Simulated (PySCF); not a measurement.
# C5H9ClSi: a tour of settings, part 2 of 2

PySCF 2.14.0. Atoms count from 0. The steps go on from the part before.

### Step 6. Indirect couplings: wB97X-D/aug-cc-pVDZ

Job settings and geometry (Å):

```
{"job": {"kind": "j", "xc": "wB97X-D", "basis": "aug-cc-pVDZ"}, "charge": 0, "multiplicity": 1}
Cl     3.358234    -0.892284     0.172617
C      2.150574     0.352650     0.592045
Si     0.675608     0.192953    -0.616739
C     -0.327055    -1.404359    -0.337768
C     -1.673538    -0.911360     0.106228
C     -1.883293     0.389210     0.207361
C     -0.769605     1.338880    -0.125490
H      1.879368     0.185286     1.632015
H      2.657195     1.311183     0.515867
H      1.168311     0.378644    -1.985049
H      0.098680    -2.066253     0.418370
H     -0.433190    -2.007149    -1.240601
H     -2.437764    -1.641452     0.330953
H     -2.831572     0.801265     0.521466
H     -0.558620     1.981055     0.731297
H     -1.080933     2.000677    -0.933982
```

Level: wB97X-D/aug-cc-pVDZ indirect spin-spin coupling, non-relativistic, gas phase.

Log:

```text
coarse grid: 14264 points
cycle   1  E = -945.5166740687  dE =  1.013e+00  |g| = 3.477e-01  |ddm| = 1.356e+01
cycle   2  E = -945.5364345655  dE = -1.976e-02  |g| = 2.685e-01  |ddm| = 1.898e+00
cycle   3  E = -945.5552265749  dE = -1.879e-02  |g| = 4.108e-02  |ddm| = 7.072e-01
cycle   4  E = -945.5557381195  dE = -5.115e-04  |g| = 1.531e-02  |ddm| = 1.784e-01
cycle   5  E = -945.5558043057  dE = -6.619e-05  |g| = 3.313e-03  |ddm| = 5.994e-02
cycle   6  E = -945.5558080576  dE = -3.752e-06  |g| = 1.144e-03  |ddm| = 1.467e-02
final grid: 128064 points
cycle   7  E = -945.5850933796  dE = -1.279e-04  |g| = 8.103e-03  |ddm| = 4.263e-01
cycle   8  E = -945.5850986492  dE = -5.270e-06  |g| = 7.203e-03  |ddm| = 5.791e-02
cycle   9  E = -945.5851118782  dE = -1.323e-05  |g| = 5.267e-04  |ddm| = 1.743e-02
cycle  10  E = -945.5851119610  dE = -8.273e-08  |g| = 3.314e-04  |ddm| = 4.682e-03
cycle  11  E = -945.5851119925  dE = -3.150e-08  |g| = 7.055e-05  |ddm| = 1.361e-03
cycle  12  E = -945.5851119940  dE = -1.551e-09  |g| = 2.143e-05  |ddm| = 3.333e-04
cycle  13  E = -945.5851119942  dE = -1.987e-10  |g| = 8.827e-06  |ddm| = 1.428e-04
converged SCF energy = -945.5851119942

Indirect spin-spin couplings (Hz)
  i      j    bonds     total        FC       PSO       DSO        SD
  1 C    2 Si   1    -52.154   -51.827     1.043    -0.126    -1.243
  1 C    3 C    2      1.052     1.099    -0.060     0.012         -
  1 C    4 C    3      0.678     0.699     0.004    -0.025         -
  1 C    5 C    3      0.867     0.885     0.005    -0.023         -
  1 C    6 C    2      3.561     3.601    -0.058     0.017         -
  1 C    7 H    1    149.440   148.365     0.078     0.996         -
  1 C    8 H    1    146.542   145.440     0.124     0.978         -
  1 C    9 H    2      4.776     4.951    -0.093    -0.081         -
  1 C   10 H    3      2.080     2.020    -0.126     0.185         -
  1 C   11 H    3      2.061     2.211     0.091    -0.240         -
  1 C   13 H    4      0.548     0.612     0.146    -0.209         -
  1 C   14 H    3      2.155     1.971    -0.030     0.214         -
  1 C   15 H    3      2.519     2.612     0.114    -0.208         -
  2 Si   3 C    1    -51.132   -51.253     1.273    -0.120    -1.032
  2 Si   4 C    2     -4.499    -4.700     0.193    -0.021     0.029
  2 Si   5 C    2     -4.155    -4.352     0.188    -0.021     0.030
  2 Si   6 C    1    -45.116   -45.079     1.160    -0.116    -1.081
  2 Si   7 H    2      2.738     2.684     0.138     0.022    -0.106
  2 Si   8 H    2      3.483     3.440     0.135     0.026    -0.119
  2 Si   9 H    1   -161.579  -162.026     0.980    -0.388    -0.144
  2 Si  10 H    2      5.074     5.107     0.115     0.040    -0.188
  2 Si  11 H    2      4.884     4.792     0.220     0.047    -0.175
  2 Si  12 H    3    -10.303   -10.425    -0.198     0.291     0.029
  2 Si  13 H    3     -9.065    -9.179    -0.203     0.292     0.026
  2 Si  14 H    2      4.378     4.362     0.126     0.058    -0.168
  2 Si  15 H    2      4.480     4.436     0.179     0.055    -0.190
  3 C    4 C    1     78.395    79.066    -0.913     0.242         -
  3 C    5 C    2     -0.928    -0.621    -0.303    -0.004         -
  3 C    6 C    2     -0.667    -0.482    -0.202     0.018         -
  3 C    7 H    3      0.408     0.387    -0.065     0.085         -
  3 C    8 H    3      3.182     3.399     0.123    -0.339         -
  3 C    9 H    2      4.464     4.726    -0.081    -0.181         -
  3 C   10 H    1    139.540   137.423     1.138     0.979         -
  3 C   11 H    1    138.386   136.256     1.178     0.952         -
  3 C   12 H    2      3.628     3.755     0.100    -0.228         -
  3 C   13 H    3      7.640     7.850     0.256    -0.467         -
  3 C   14 H    3     -0.443    -0.268     0.101    -0.276         -
  3 C   15 H    3     -0.495    -0.325     0.102    -0.272         -
  4 C    5 C    1    158.953   167.551    -8.808     0.210         -
  4 C    6 C    2     -0.853    -0.546    -0.302    -0.005         -
  4 C    8 H    4     -0.212    -0.064     0.116    -0.264         -
  4 C    9 H    3      1.164     1.435     0.025    -0.296         -
  4 C   10 H    2     -8.574    -8.575     0.028    -0.028         -
  4 C   11 H    2     -8.844    -8.844     0.041    -0.040         -
  4 C   12 H    1    160.777   159.916    -0.052     0.912         -
  4 C   13 H    2      2.764     4.467    -1.252    -0.451         -
  4 C   14 H    3      6.147     6.372     0.119    -0.344         -
  4 C   15 H    3      6.106     6.329     0.120    -0.343         -
  5 C    6 C    1     78.722    79.369    -0.886     0.239         -
  5 C    8 H    4     -0.253    -0.151     0.090    -0.192         -
  5 C    9 H    3      1.147     1.420     0.024    -0.297         -
  5 C   10 H    3      6.276     6.491     0.118    -0.334         -
  5 C   11 H    3      6.189     6.408     0.121    -0.341         -
  5 C   12 H    2      2.815     4.515    -1.249    -0.451         -
  5 C   13 H    1    160.700   159.819    -0.030     0.911         -
  5 C   14 H    2     -8.552    -8.547     0.037    -0.041         -
  5 C   15 H    2     -8.798    -8.800     0.048    -0.046         -
  6 C    7 H    3      0.017     0.002    -0.057     0.072         -
  6 C    8 H    3     -0.136    -0.132    -0.025     0.021         -
  6 C    9 H    2      4.451     4.717    -0.076    -0.190         -
  6 C   10 H    3     -0.445    -0.275     0.103    -0.272         -
  6 C   11 H    3     -0.526    -0.357     0.106    -0.275         -
  6 C   12 H    3      7.801     8.015     0.258    -0.471         -
  6 C   13 H    2      3.525     3.658     0.105    -0.238         -
  6 C   14 H    1    138.756   136.595     1.213     0.948         -
  6 C   15 H    1    138.059   135.918     1.209     0.932         -
  7 H    8 H    2    -11.327   -11.420     1.906    -1.813         -
  7 H    9 H    3      4.286     5.540     0.912    -2.166         -
  7 H   10 H    4      0.412    -0.070    -0.637     1.119         -
  7 H   11 H    4     -0.449    -0.039     0.687    -1.098         -
  7 H   13 H    5     -0.171    -0.031     0.376    -0.516         -
  7 H   14 H    4      0.398    -0.051    -0.556     1.005         -
  7 H   15 H    4     -0.439    -0.052     0.688    -1.075         -
  8 H    9 H    3      0.387     0.424     0.116    -0.154         -
  8 H   10 H    4     -0.597    -0.110     0.693    -1.180         -
  8 H   11 H    4     -0.364     0.327     0.795    -1.486         -
  8 H   13 H    5     -0.316    -0.024     0.591    -0.884         -
  8 H   14 H    4      0.270    -0.076    -0.370     0.716         -
  8 H   15 H    4     -0.230    -0.088     0.262    -0.405         -
  9 H   10 H    3      0.931     1.904     0.667    -1.639         -
  9 H   11 H    3      2.558     2.469    -0.150     0.239         -
  9 H   14 H    3      0.978     1.964     0.676    -1.662         -
  9 H   15 H    3      2.672     2.600    -0.139     0.211         -
 10 H   11 H    2    -15.663   -15.797     1.875    -1.741         -
 10 H   12 H    3      3.090     3.043     0.536    -0.489         -
 10 H   13 H    4     -2.643    -2.161     1.163    -1.645         -
 10 H   14 H    4      0.675     1.041     0.635    -1.000         -
 10 H   15 H    4      1.593     2.259     1.124    -1.790         -
 11 H   12 H    3      3.124     3.103     0.576    -0.555         -
 11 H   13 H    4     -2.695    -2.199     1.179    -1.675         -
 11 H   14 H    4      1.590     2.265     1.128    -1.803         -
 11 H   15 H    4      0.938     1.302     0.611    -0.975         -
 12 H   13 H    3      4.694     5.029     0.305    -0.640         -
 12 H   14 H    4     -2.637    -2.137     1.173    -1.674         -
 12 H   15 H    4     -2.743    -2.238     1.182    -1.686         -
 13 H   14 H    3      3.073     3.054     0.549    -0.531         -
 13 H   15 H    3      3.081     3.079     0.590    -0.588         -
 14 H   15 H    2    -15.298   -15.369     1.944    -1.873         -
```

Run time: 58 s. Hardware: 1 thread of Intel Xeon 6975P-C, shared host; peak memory 1.1 GiB.

The basis is not made for couplings: without tight functions at the nuclei these values are rough.

Couplings of 1 Hz or more, nine at most for each number of bonds, with means over like pairs (isotopes 13C, 1H, 29Si):

```tsv
pair	bonds	J (Hz)	Fermi contact (Hz)	dihedral (°)
Si2–H9	1	-161.6	-162.0	–
C4–H12	1	160.7	159.9	–
C4–C5	1	159.0	167.6	–
C1–H7	1	148.0	146.9	–
C3–H10	1	139.1	137.0	–
C3–H11	1	138.2	136.1	–
C3–C4	1	78.6	79.2	–
C1–Si2	1	-52.2	-51.8	–
Si2–C3	1	-48.1	-48.2	–
H10–H11	2	-15.5	-15.6	–
H7–H8	2	-11.3	-11.4	–
C4–H11	2	-8.8	-8.8	–
C4–H10	2	-8.6	-8.6	–
C1–H9	2	4.8	5.0	–
Si2–H10	2	4.7	4.7	–
Si2–H11	2	4.7	4.6	–
C3–H9	2	4.5	4.7	–
Si2–C4	2	-4.3	-4.5	–
Si2–H12	3	-9.7	-9.8	180
C3–H13	3	7.7	7.9	180
C4–H14	3	6.2	6.4	-123
C4–H15	3	6.1	6.4	121
H12–H13	3	4.7	5.0	0
H11–H12	3	3.1	3.1	59
H10–H12	3	3.1	3.0	-58
H9–H11	3	2.6	2.5	-1
H7–H9	3	2.3	3.0	–
H11–H13	4	-2.7	-2.2	–
H10–H13	4	-2.6	-2.1	–
H10–H15	4	1.6	2.3	–
```

The spin-dipole term was solved for some atoms only; pairs without it lack that part.

The response was solved for the nuclei of C, H, Si alone, so couplings that need other nuclei can be missing.

Quadrupole couplings from the field gradients of the same density:

```tsv
atom	isotope	eQq/h (MHz)	η
Cl0	35Cl	-66.4	0.02
```

Joined with the shifts from before (PBE0/pcSseg-1, unscaled), the couplings predict the line list below for 400 MHz. Couplings to quadrupolar nuclei are left out.

¹H NMR δ 6.10 (m, 2H), 4.65 (ttt, J = 2.6, 1.7, 1.0 Hz, 1H), 3.00 (d, J = 1.7 Hz, 2H), 1.78 (m, 2H), 1.61 (m, 2H). The letters are first-order; like nuclei with unlike couplings give more lines.

### Step 7. Comparing the runs: electronic excitations

Excitations and ground-state properties, with basis size and wall time:

```tsv
run	lowest singlet (eV)	brightest (eV)	f	gap (eV)	α (Å³)	μ (D)	functions	time
PBE0/def2-SVPD	6.41	7.12	0.113	7.38	14.08	1.95	223	24 s
mPW1PW91/aug-cc-pVDZ in methanol	5.96	6.66	0.045	6.99	19.75	2.65	250	23 s
```

### Step 8. Results

What follows sums up all 2 parts.

| quantity | value |
| --- | --- |
| ¹³C shifts against TMS (PBE0/pcSseg-1, means over atoms taken as alike) | 138.2, 31.9, 19.1 ppm |
| ¹H shifts against TMS (PBE0/pcSseg-1, means over atoms taken as alike) | 6.10, 4.65, 3.00, 1.78, 1.61 ppm |
| ³⁵Cl shifts against HCl (PBE0/pcSseg-1) | 14 ppm |
| ²⁹Si shifts against TMS (PBE0/pcSseg-1) | -3.4 ppm |
| lowest singlet (PBE0/def2-SVPD) | 6.41 eV (193 nm), f = 0.004 |
| brightest single state of those computed | state 5, 7.12 eV, f = 0.113 |
| lowest triplet | 4.44 eV |
| largest coupling of the table (wB97X-D/aug-cc-pVDZ) | ¹J(Si,H) Si2–H9, -161.6 Hz |
| range of the lowest singlet | 5.96 to 6.41 eV |
| property runs in this session | 5, of which 1 failed and 0 gave unsound results |

**Reading.** Single values in the summary come from the first run of each kind that ended normally (PBE0/pcSseg-1; PBE0/def2-SVPD; wB97X-D/aug-cc-pVDZ), which need not be the best level. C4, C5 (mean) (alkene CH) lies farthest downfield among carbon, at 138.2 ppm; as expected for a trigonal carbon in a double bond. The most deshielded hydrogen is H12, H13 (mean) (hydrogen on an alkene CH), at 6.10 ppm: a vinylic proton, deshielded by the sp2 carbon and the C=C anisotropy. At PBE0/pcSseg-1: Shielding is most anisotropic at Cl0 (span 272 ppm, paramagnetic term -210 ppm). The lowest singlet, at 6.41 eV, is HOMO→LUMO 0.86 and is weak; of the 6 states computed, the strongest absorption comes from state 5 at 7.12 eV. The lowest triplet lies 1.97 eV below the lowest singlet (triplets in Tamm-Dancoff, singlets in full TDDFT). Of the pairs tabulated at wB97X-D/aug-cc-pVDZ, Si2–H9 couples most strongly (-161.6 Hz; Fermi contact -162.0 Hz). Couplings across rotatable bonds belong to this one conformer; where others are populated, the observed values are averages, and the simulated multiplets take (2 J gauche + J anti)/3 across rotating chain bonds. The lowest singlet runs from 5.96 eV (mPW1PW91/aug-cc-pVDZ in methanol) to 6.41 eV (PBE0/def2-SVPD), while the orbital gap spans 6.99 to 7.38 eV. The lowest state need not be the same one in every run. Couplings from bases without tight functions are rough.
